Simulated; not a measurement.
# GaHCl₂ + Cl₃HHfO: a complex and its separated parts

Aim: how far the complex at one end of a reaction step lies below its separated, relaxed parts, level by level.

The runs use an electronic-structure code, Gaussian basis; PBE0-D4/def2-TZVP structures, single points in def2-TZVPP, no counterpoise correction.

Levels: SPW92, PBE-D4, BLYP-D4, r2SCAN-D4, B97M-V, PBE0-D4, B3LYP-D4, r2SCAN0-D4, BHLYP-D4, CAM-B3LYP-D4, wB97X-V, wB97M-V, B2PLYP, PBE-QIDH, RPA on PBE, Hartree-Fock, MP2, CCSD, CCSD(T).

Cores are frozen in the correlated methods. Filled d shells of the heavier atoms are correlated. Core potentials replace the inner electrons past krypton, and spin-orbit coupling is left out. B3LYP uses VWN-RPA correlation. B2PLYP carries no dispersion term here.

88 further runs of the same task are left out: 88 set aside as unsound or not needed.

### 1 Starting geometry

The complex: 10 atoms, charge 0, spin multiplicity 1.

Atoms are counted from 1 here; the program's logs count them from 0.

Bond lengths: Ga1–H2 1.613 Å, Ga1–Cl3 2.129 Å, Ga1–Cl4 2.135 Å, Ga1–Cl9 2.416 Å, H2–Hf5 2.247 Å, Hf5–O6 1.873 Å, Hf5–Cl7 2.333 Å, Hf5–Cl8 2.335 Å, Hf5–Cl9 2.487 Å, O6–H10 0.954 Å. Angles: H2–Ga1–Cl3 115.7°, H2–Ga1–Cl4 114.7°, H2–Ga1–Cl9 88.8°, Cl3–Ga1–Cl4 120.0°, Cl3–Ga1–Cl9 106.0°, Cl4–Ga1–Cl9 105.5°, Ga1–H2–Hf5 113.2°, H2–Hf5–O6 83.7°, H2–Hf5–Cl7 78.9°, H2–Hf5–Cl8 168.6°, H2–Hf5–Cl9 74.6°, O6–Hf5–Cl7 113.0°, O6–Hf5–Cl8 105.2°, O6–Hf5–Cl9 113.9°, Cl7–Hf5–Cl8 103.4°, Cl7–Hf5–Cl9 122.2°, Cl8–Hf5–Cl9 95.0°, Hf5–O6–H10 176.3° and more.

Geometry (Å):

```xyz
10

Ga    0.00892   -1.93763   -0.28312
H    -0.88014   -0.61457   -0.52861
Cl    0.41238   -3.11194   -2.01241
Cl   -0.30696   -2.88697    1.60260
Hf    0.24606    1.29285   -0.14939
O    -0.88162    1.41909    1.34065
Cl   -0.83202    1.80057   -2.15496
Cl    1.78297    3.03347    0.09541
Cl    1.94059   -0.51905    0.02257
H    -1.49018    1.52408    2.06726
```

Its parts: GaHCl₂ holds atoms 1, 2, 3, 4; Cl₃HHfO holds atoms 5, 6, 7, 8, 9, 10. Each part counts its atoms afresh in its own runs.

### 2 Relaxing GaHCl₂ alone

relax-a/in.yaml

```yaml
crystal:
  periodic: [false, false, false]
  atoms:
    - {symbol: Ga, position_ang: [0.008924, -1.937629, -0.283123]}
    - {symbol: H, position_ang: [-0.880141, -0.614567, -0.528615]}
    - {symbol: Cl, position_ang: [0.412377, -3.111936, -2.012406]}
    - {symbol: Cl, position_ang: [-0.306964, -2.886970, 1.602601]}
basis:
  gaussian: {orbitals: def2-TZVP}
hamiltonian: {xc: pbe0, dispersion: d4}
relax: {f_tol: 0.005, max_steps: 200}
```

On the command line:

```bash
dft run in.yaml --threads 4 --pin off --events-out ev --progress --plain --max-ram 63488MiB --backend cpu
```

Further steps of the session: Relaxing Cl₃HHfO alone; SPW92/def2-TZVPP; PBE-D4/def2-TZVPP; BLYP-D4/def2-TZVPP; r2SCAN-D4/def2-TZVPP; B97M-V/def2-TZVPP; PBE0-D4/def2-TZVPP; B3LYP-D4/def2-TZVPP; r2SCAN0-D4/def2-TZVPP; BHLYP-D4/def2-TZVPP; CAM-B3LYP-D4/def2-TZVPP; wB97X-V/def2-TZVPP; wB97M-V/def2-TZVPP; B2PLYP/def2-TZVPP; PBE-QIDH/def2-TZVPP; RPA on PBE/def2-TZVPP; CCSD(T)/def2-TZVPP; Vibrations of GaHCl₂; Vibrations of Cl₃HHfO.

**Question.** What will these runs give? Wanted: complex less parts, CCSD(T)/def2-TZVPP; with zero-point energy; largest T1 diagnostic.

The runs gave:

| quantity | value |
| --- | --- |
| complex less parts, CCSD(T)/def2-TZVPP | -54.5 kJ/mol |
| with zero-point energy | -48.5 kJ/mol |
| largest T1 diagnostic | 0.014 |

What this shows: At CCSD(T) the complex lies 54.5 kJ/mol below its parts. The functionals run from PBE-QIDH, off by +5.9 kJ/mol, to B2PLYP, off by +25.8 kJ/mol, against CCSD(T). By rung, the mean size of the error is: LDA 13.2, GGA 16.2, meta-GGA 9.6, hybrid 10.1, range-separated hybrid 13.4, double hybrid 15.8 kJ/mol. PBE-D4 gives a relative energy 10.5 kJ/mol too high, outside chemical accuracy (1 kcal/mol, 4.2 kJ/mol). No counterpoise was applied, and triple zeta lacks some correlation, so the CCSD(T) reference has a basis error of its own, and close matches with it are partly luck.

Timing: 149 of the runs behind this (inputs of 4 to 10 atoms) took 0.45 s to 2.7 min of wall time each (median 3.5 s), on 4 threads of AMD EPYC 7R13, plus one NVIDIA H100 GPU for 73 of the runs. For example: PBE-D4/def2-TZVPP (7 runs, 4 to 10 atoms), 0.6 to 4.6 s each on 4 threads, plus one NVIDIA H100 GPU for 3 of the runs; B3LYP-D4/def2-TZVPP (7 runs, 4 to 10 atoms), 1 to 4.4 s each on 4 threads, plus one NVIDIA H100 GPU for 3 of the runs; r2SCAN0-D4/def2-TZVPP (7 runs, 4 to 10 atoms), 1.8 to 5.5 s each on 4 threads, plus one NVIDIA H100 GPU for 3 of the runs; wB97X-V/def2-TZVPP (7 runs, 4 to 10 atoms), 2.2 to 7.5 s each on 4 threads, plus one NVIDIA H100 GPU for 3 of the runs; B97M-V/def2-TZVPP (7 runs, 4 to 10 atoms), 2 to 7.5 s each on 4 threads, plus one NVIDIA H100 GPU for 3 of the runs; PBE0-D4/def2-TZVP (2 runs, 10 atoms), 55 to 77 s each on one NVIDIA H100 GPU, with 4 threads. Each time covers all that its run computed. The hosts and some GPUs were shared, so the times are rough. The program was a development build.
